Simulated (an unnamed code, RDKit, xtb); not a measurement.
**Isomers of C4H10OP2, a sample narrowed down**

Which of a sample of isomers of C4H10OP2 is the most stable in the gas at 298.15 K, and what are its properties? The sample is small against all isomers, and the most stable one of this formula need not be in it.

The funnel: GFN2-xTB relaxations, single points with a density functional, relaxations at PBE0-D3(BJ)/def2-SVP, harmonic vibrations (at GFN2-xTB), and a last energy at a higher level. All values are calculated.

## (1) Drawing up candidates

Isomers were taken from a list of plausible structures; this is a sample, not all of them. That gives 5 candidates.

```csv
label,SMILES,spin
c022,C=CC[P@](C)(=O)P,singlet
c242,C=C[P@](C)(=O)CP,singlet
c400,PP1CCOCC1,singlet
c623,O=[P@H](P)C1CCC1,singlet
c818,O=[PH]1CCPCC1,singlet
```

Candidates are built by distance geometry, with a force field where one applies, in up to four conformers (letters a to d).

Q: Predict the outcome of this search (final energies at CCSD(T)/def2-SVP + MP2/def2-TZVPP - MP2/def2-SVP).

| quantity | value |
| --- | --- |
| lowest structure found | O=[PH]1CCPCC1, singlet |
| next finalist | C=CC[P@](C)(=O)P, singlet, 4.3 kcal/mol higher in G |
| share at equilibrium, among the finalists | 99.9 % |

The search ends on `O=[PH]1CCPCC1`. The margin of 4.3 kcal/mol over the next finalist is beyond the usual error of the last level; it says nothing of structures that weren't ranked. GFN2-xTB, r2SCAN-D4/def2-SVP, PBE0-D3(BJ)/def2-SVP, HF/def2-SVP and MP2/def2-SVP already put its bonding pattern lowest among the structures in one piece; HF/STO-3G favours the singlet PP1CCOCC1. 5 minima inside the window were never screened. Lowest found is not proven lowest: the search is finite, and each finalist counts with one conformer. Only 5 drawn patterns were tried, so whole families of isomers are missing, and the result ranks this sample alone.

One program was a development build of the unnamed code.
